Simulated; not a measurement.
# Pt2Rh (element-swapped structure): how the settings move a single-point run

Question: which choices in the input matter for Pt2Rh (element-swapped structure)?

Method: reference: DFT r2SCAN, plane waves, PAW, scalar-relativistic, no spin polarisation.

### 1 Starting point

It takes space group Fd-3m (No. 227, cubic). Conventional cell: a = 6.809 Å, b = 6.809 Å, c = 6.809 Å, α = 90.00°, β = 90.00°, γ = 90.00°. Pt (site symmetry -3m) is surrounded by 6 Pt at 2.41 Å. Around Rh (site symmetry -43m) lie 12 Pt at 2.82 Å and 4 Rh at 2.95 Å.

As a file:

```
Pt Rh
1.0
     0.00000    3.40436    3.40436
     3.40436    0.00000    3.40436
     3.40436    3.40436    0.00000
Pt Rh
4 2
Direct
  0.62500 0.62500 0.62500
  0.12500 0.62500 0.62500
  0.62500 0.62500 0.12500
  0.62500 0.12500 0.62500
  0.00000 0.00000 0.00000
  0.25000 0.25000 0.25000
```

### 2 The reference run

Contents of input.yaml:

```yaml
crystal:
  lattice:
    - [0.0, 3.40436165, 3.40436165]
    - [3.40436165, 0.0, 3.40436165]
    - [3.40436165, 3.40436165, 0.0]
  atoms:
    - { symbol: Pt, position: [0.625, 0.625, 0.625] }
    - { symbol: Pt, position: [0.125, 0.625, 0.625] }
    - { symbol: Pt, position: [0.625, 0.625, 0.125] }
    - { symbol: Pt, position: [0.625, 0.125, 0.625] }
    - { symbol: Rh, position: [0.0, 0.0, 0.0] }
    - { symbol: Rh, position: [0.25, 0.25, 0.25] }
  symmetry: { tolerance: 0.0003 }
kpoints:
  mp_grid: { grid: [5, 5, 5], shift: [0, 0, 0] }
magnetization:
  spin_polarized: false
scf:
  occupations: { method: fermi_dirac }
hamiltonian:
  pseudopotentials: { kind: paw }
  xc: r2scan
basis:
  ecutwfc: 500
output:
  forces: true
  stress: true
  eigenvalues: true
  write_density: true
  write_potential: true
  elf: true
  volumetric_format: npy
```

Launch:

```sh
dft run input.yaml --threads 1 --pin off --max-ram 2560MiB --backend cpu --events-out ev --progress --plain --runs-dir out
```

### 3 Variant: xc lda

Edit input.yaml of step 2 so:

```diff
@@ -21,3 +21,3 @@
   pseudopotentials: { kind: paw }
-  xc: r2scan
+  xc: lda
 basis:
@@ -28,5 +28 @@
   eigenvalues: true
-  write_density: true
-  write_potential: true
-  elf: true
-  volumetric_format: npy
```

### 4 Variant: hubbard.sites [{species: Rh, l: d, u_eff: 8.0}], hubbard.double_counting fll

Edit input.yaml of step 2 so:

```diff
@@ -22,2 +22,3 @@
   xc: r2scan
+  hubbard: { sites: [{ species: Rh, l: d, u_eff: 8.0 }], double_counting: fll }
 basis:
```

### 5 Changed: symmetry.detect false, mp_grid.shift [0.5, 0.5, 0.5], hubbard.sites [{species: Rh, l: d, u_eff: 1.0}], hubbard.double_counting fll, tolerance left out

Edit input.yaml of step 2 so:

```diff
@@ -12,5 +12,5 @@
     - { symbol: Rh, position: [0.25, 0.25, 0.25] }
-  symmetry: { tolerance: 0.0003 }
+  symmetry: { detect: false }
 kpoints:
-  mp_grid: { grid: [5, 5, 5], shift: [0, 0, 0] }
+  mp_grid: { grid: [5, 5, 5], shift: [0.5, 0.5, 0.5] }
 magnetization:
@@ -22,2 +22,3 @@
   xc: r2scan
+  hubbard: { sites: [{ species: Rh, l: d, u_eff: 1.0 }], double_counting: fll }
 basis:
@@ -28,5 +29 @@
   eigenvalues: true
-  write_density: true
-  write_potential: true
-  elf: true
-  volumetric_format: npy
```

### 6 Changed: ecutrho_ratio 8

Edit input.yaml of step 2 so:

```diff
@@ -24,2 +24,3 @@
   ecutwfc: 500
+  ecutrho_ratio: 8
 output:
```

Q: Predict the outcome of this session. Wanted: for each run, ending; energy change; pressure; gap; force.

**Answer**, as computed:

| run | ending | energy change | pressure (GPa) | gap (eV) | force (eV/Å) | cycles | time |
| --- | --- | --- | --- | --- | --- | --- | --- |
| reference | converged | 0 | 77.3 | 0.00 | 0.00 | 8 | 6.5 s |
| 1: xc lda | converged | not comparable | 64.0 | 0.00 | 0.00 | 6 | 2.6 s |
| 2: hubbard.sites [{species: Rh, l: d, u_eff: 8.0}], hubbard.double_counting fll | converged | +1.59 eV/atom (U changed: no physical gain or loss) | 74.8 | 0.00 | 0.00 | 10 | 9.4 s |
| 3: symmetry.detect false, mp_grid.shift [0.5, 0.5, 0.5], hubbard.sites [{species: Rh, l: d, u_eff: 1.0}], hubbard.double_counting fll, tolerance left out | converged | +233.3 meV/atom (U changed: no physical gain or loss) | 76.9 | 0.00 | 0.07 | 11 | 55 s |
| 4: ecutrho_ratio 8 | converged | 0.0 meV/atom | 77.3 | 0.00 | 0.00 | 8 | 8.6 s |

Times don't compare one to one where runs were asked for different outputs or read a saved state (see the inputs); cycles may leave out searches for a lower state.

Residual by cycle in the longest SCF loop of each run; runs are numbered as in the table. The quantity is the density residual dr2, in eV.

| cycle | reference | run 1 | run 2 | run 3 | run 4 |
| --- | --- | --- | --- | --- | --- |
| 1 | 0.106 | 0.0318 | 25.8 | 8.26 | 0.106 |
| 2 | 0.0308 | 0.0125 | 2.29 | 1.15 | 0.0308 |
| 3 | 0.00112 | 6.5e-4 | 0.329 | 0.373 | 0.0011 |
| 4 | 1.0e-3 | 7.3e-6 | 0.0261 | 0.0183 | 9.9e-4 |
| 5 | 6.5e-5 | 9.5e-7 | 0.123 | 0.00287 | 6.4e-5 |
| 6 | 1.8e-6 | 2.1e-8 | 0.00392 | 6.8e-4 | 1.8e-6 |
| 7 | 1.5e-7 | - | 2.7e-4 | 8.1e-4 | 1.6e-7 |
| 8 | 4.0e-8 | - | 1.4e-5 | 2.0e-5 | 3.9e-8 |
| 9 | - | - | 1.2e-7 | 3.3e-6 | - |
| 10 | - | - | 1.3e-8 | 2.3e-7 | - |
| 11 | - | - | - | 1.8e-8 | - |

«ecutrho_ratio 8» leaves the energy as it was. A changed U is a change of model: its shifts are not errors of convergence. The structure is not at rest: the sound run finds 77 GPa, so these are no properties of the relaxed crystal. 

The reference has limits of its own: it is run without spin, though an odd electron count or open d shells could carry moments; its mesh is coarse for a cell with so small a gap or none; the structure is made up and not relaxed.

Run times: 5 timed runs behind this (inputs of 6 atoms) needed 2.6 to 55 s of wall time each (median 8.6 s), on one thread of Intel Xeon Platinum 8488C (Sapphire Rapids). The hosts were shared, so the times are rough. The program was a development build.
